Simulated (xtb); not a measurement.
**GFN1-xTB run of C3H6BS− (SMILES [BH3-]SCC#C)**

What is the vertical ionisation energy of C3H6BS− at GFN1-xTB? 

The results are computed with xtb 6.7.1.

5 further runs of the same task are left out: 5 set aside as unsound or not needed.

## Step 1: The system as given

C3H6BS−: 11 atoms, total charge -1, spin state singlet. As SMILES, `[BH3-]SCC#C`. Geometry: relaxed at GFN2-xTB. This is one conformer, not always the lowest.

Bond lengths: B1–S2 1.950 Å, S2–C3 1.841 Å, C3–C4 1.437 Å, C4–C5 1.199 Å, B1–H6 1.204 Å, B1–H7 1.207 Å, B1–H8 1.213 Å, C3–H9 1.094 Å, C3–H10 1.094 Å, C5–H11 1.050 Å. Some angles: B1–S2–C3 99.0°, S2–C3–C4 111.8°, C3–C4–C5 177.4°, S2–B1–H6 106.0°, S2–B1–H7 107.5°, S2–B1–H8 106.5°, S2–C3–H9 107.0°, S2–C3–H10 107.2°, C4–C3–H9 110.3°, C4–C3–H10 110.4°.

## Step 2: Energy and forces at GFN1-xTB

Contents of coord:

```
$coord angs
    -0.8167200     1.0346800     1.3770200  B
     0.8626700     1.2496100     0.4086400  S
     1.1139800    -0.4951200    -0.1207300  C
     0.3585100    -0.8087100    -1.3024300  C
    -0.2929900    -1.0194200    -2.2868800  C
    -1.0693400     2.1133100     1.8475900  H
    -1.6498700     0.6735900     0.5814700  H
    -0.6151900     0.2024500     2.2356200  H
     0.7976800    -1.1310100     0.7109300  H
     2.1843100    -0.6248900    -0.3070300  H
    -0.8730300    -1.1944900    -3.1442000  H
$end
```

Started as:

```sh
$ xtb coord --gfn 1 --json --grad --chrg -1 -P 1 | tee coord.out
```

Output:

```text
* xtb version 6.7.1
[...]
          :  # basis functions                  38          :
[...]
          :  # electrons                        28          :
[...]
          :  Hamiltonian                  GFN1-xTB          :
[...]
          :  net charge                         -1          :
          :  unpaired electrons                  0          :
[...]
   *** convergence criteria satisfied after 10 iterations ***
[...]
         ::                     SUMMARY                     ::
         :::::::::::::::::::::::::::::::::::::::::::::::::::::
         :: total energy             -14.798773040446 Eh    ::
         :: gradient norm              0.020474865408 Eh/a0 ::
         :: HOMO-LUMO gap              3.339958909191 eV    ::
         ::.................................................::
         :: SCC energy               -15.024420273826 Eh    ::
         :: -> electrostatic           0.118963559305 Eh    ::
         :: repulsion energy           0.229602928523 Eh    ::
         :: dispersion energy         -0.003955695144 Eh    ::
         :: halogen bond corr.         0.000000000000 Eh    ::
         :: add. restraining           0.000000000000 Eh    ::
         :: total charge              -1.000000000000 e     ::
         :::::::::::::::::::::::::::::::::::::::::::::::::::::
[...]
        14        2.0000           -0.1579877              -4.2991 (HOMO)
        15                         -0.0352464              -0.9591 (LUMO)
[...]
     #   Z sym  total        # sym  WBO       # sym  WBO       # sym  WBO
 ---------------------------------------------------------------------------
     1   5 B    3.707 --     7 H    0.959     6 H    0.950     8 H    0.949
                             2 S    0.826
     2  16 S    1.888 --     3 C    0.924     1 B    0.826
     3   6 C    3.990 --     4 C    1.083    10 H    0.968     9 H    0.962
                             2 S    0.924
     4   6 C    3.976 --     5 C    2.848     3 C    1.083
     5   6 C    3.978 --     4 C    2.848    11 H    0.986
     6   1 H    0.984 --     1 B    0.950
     7   1 H    0.986 --     1 B    0.959
     8   1 H    0.981 --     1 B    0.949
     9   1 H    1.027 --     3 C    0.962
    10   1 H    1.031 --     3 C    0.968
    11   1 H    0.998 --     5 C    0.986
[...]
          | TOTAL ENERGY              -14.798773040446 Eh   |
          | GRADIENT NORM               0.020474865408 Eh/α |
          | HOMO-LUMO GAP               3.339958909191 eV   |
           -------------------------------------------------
[...]
```

Standard error:

```text
normal termination of xtb
```

Run time: 0.046 s. Hardware: 1 thread of Intel Xeon Platinum 8259CL at 2.50GHz (Skylake/Cascade Lake), shared host.

## Step 3: Doublet neutral C3H6BS, same level

Contents of input.xyz:

```xyz
11

B     -0.81672     1.03468     1.37702
S      0.86267     1.24961     0.40864
C      1.11398    -0.49512    -0.12073
C      0.35851    -0.80871    -1.30243
C     -0.29299    -1.01942    -2.28688
H     -1.06934     2.11331     1.84759
H     -1.64987     0.67359     0.58147
H     -0.61519     0.20245     2.23562
H      0.79768    -1.13101     0.71093
H      2.18431    -0.62489    -0.30703
H     -0.87303    -1.19449    -3.14420
```

Started as:

```sh
$ xtb --grad --gfn 1 -u 1 -- input.xyz | tee input.out
```

Output:

```text
* xtb version 6.7.1
[...]
          :  # basis functions                  38          :
[...]
          :  # electrons                        27          :
[...]
          :  Hamiltonian                  GFN1-xTB          :
[...]
          :  net charge                          0          :
          :  unpaired electrons                  1          :
[...]
   *** convergence criteria satisfied after 12 iterations ***
[...]
         ::                     SUMMARY                     ::
         :::::::::::::::::::::::::::::::::::::::::::::::::::::
         :: total energy             -14.512274942585 Eh    ::
         :: gradient norm              0.042165976838 Eh/a0 ::
         :: HOMO-LUMO gap              4.800882642697 eV    ::
         ::.................................................::
         :: SCC energy               -14.737922175964 Eh    ::
         :: -> electrostatic           0.004622337970 Eh    ::
         :: repulsion energy           0.229602928523 Eh    ::
         :: dispersion energy         -0.003955695144 Eh    ::
         :: halogen bond corr.         0.000000000000 Eh    ::
         :: add. restraining           0.000000000000 Eh    ::
         :: total charge               0.000000000000 e     ::
         :::::::::::::::::::::::::::::::::::::::::::::::::::::
[...]
        14        1.0000           -0.4132886             -11.2462 (HOMO)
        15                         -0.2368594              -6.4453 (LUMO)
[...]
     #   Z sym  total        # sym  WBO       # sym  WBO       # sym  WBO
 ---------------------------------------------------------------------------
     1   5 B    3.592 --     2 S    0.980     6 H    0.961     8 H    0.819
                             7 H    0.801
     2  16 S    2.273 --     1 B    0.980     3 C    0.947     7 H    0.140
                             8 H    0.120
     3   6 C    3.983 --     4 C    1.062    10 H    0.961     9 H    0.959
                             2 S    0.947
     4   6 C    3.984 --     5 C    2.882     3 C    1.062
     5   6 C    3.986 --     4 C    2.882    11 H    0.980
     6   1 H    0.996 --     1 B    0.961
     7   1 H    0.985 --     1 B    0.801     2 S    0.140
     8   1 H    0.988 --     1 B    0.819     2 S    0.120
     9   1 H    1.015 --     3 C    0.959
    10   1 H    1.014 --     3 C    0.961
[...]
          | TOTAL ENERGY              -14.512274942585 Eh   |
          | GRADIENT NORM               0.042165976838 Eh/α |
          | HOMO-LUMO GAP               4.800882642697 eV   |
           -------------------------------------------------
[...]
```

Standard error:

```text
normal termination of xtb
```

Run time: 0.046 s. Hardware: 1 thread of Intel Xeon Platinum 8259CL at 2.50GHz (Skylake/Cascade Lake), shared host.

## Step 4: Results

Level: GFN1-xTB.

| quantity | value |
| --- | --- |
| singlet C3H6BS−: total energy | -14.79877 Eh |
| singlet C3H6BS−: HOMO energy | -4.30 eV |
| singlet C3H6BS−: LUMO energy | -0.96 eV |
| singlet C3H6BS−: HOMO–LUMO gap | 3.34 eV |
| singlet C3H6BS−: dispersion energy | -10.39 kJ/mol |
| singlet C3H6BS−: largest force on an atom | 0.514 eV/Å |
| doublet neutral C3H6BS: total energy | -14.51227 Eh |
| doublet neutral C3H6BS: dipole moment | 2.37 D |
| doublet neutral C3H6BS: HOMO energy (partly filled) | -11.25 eV |
| doublet neutral C3H6BS: LUMO energy | -6.45 eV |
| doublet neutral C3H6BS: dispersion energy | -10.39 kJ/mol |
| doublet neutral C3H6BS: largest force on an atom | 1.422 eV/Å |
| vertical detachment energy (to the doublet neutral) | 7.796 eV |

**Reading.** Removing an electron at fixed nuclei costs 7.80 eV (180 kcal/mol). The largest force (singlet C3H6BS−) is 0.51 eV/Å: the shape isn't a stationary point for this species at this level. No empirical shift is applied, and without it xTB methods put this difference several eV too high. Mulliken charges (singlet C3H6BS−) run from -0.28 on S2 to +0.02 on H11. Mulliken charges (doublet neutral C3H6BS) run from -0.10 on H6 to +0.07 on H11.
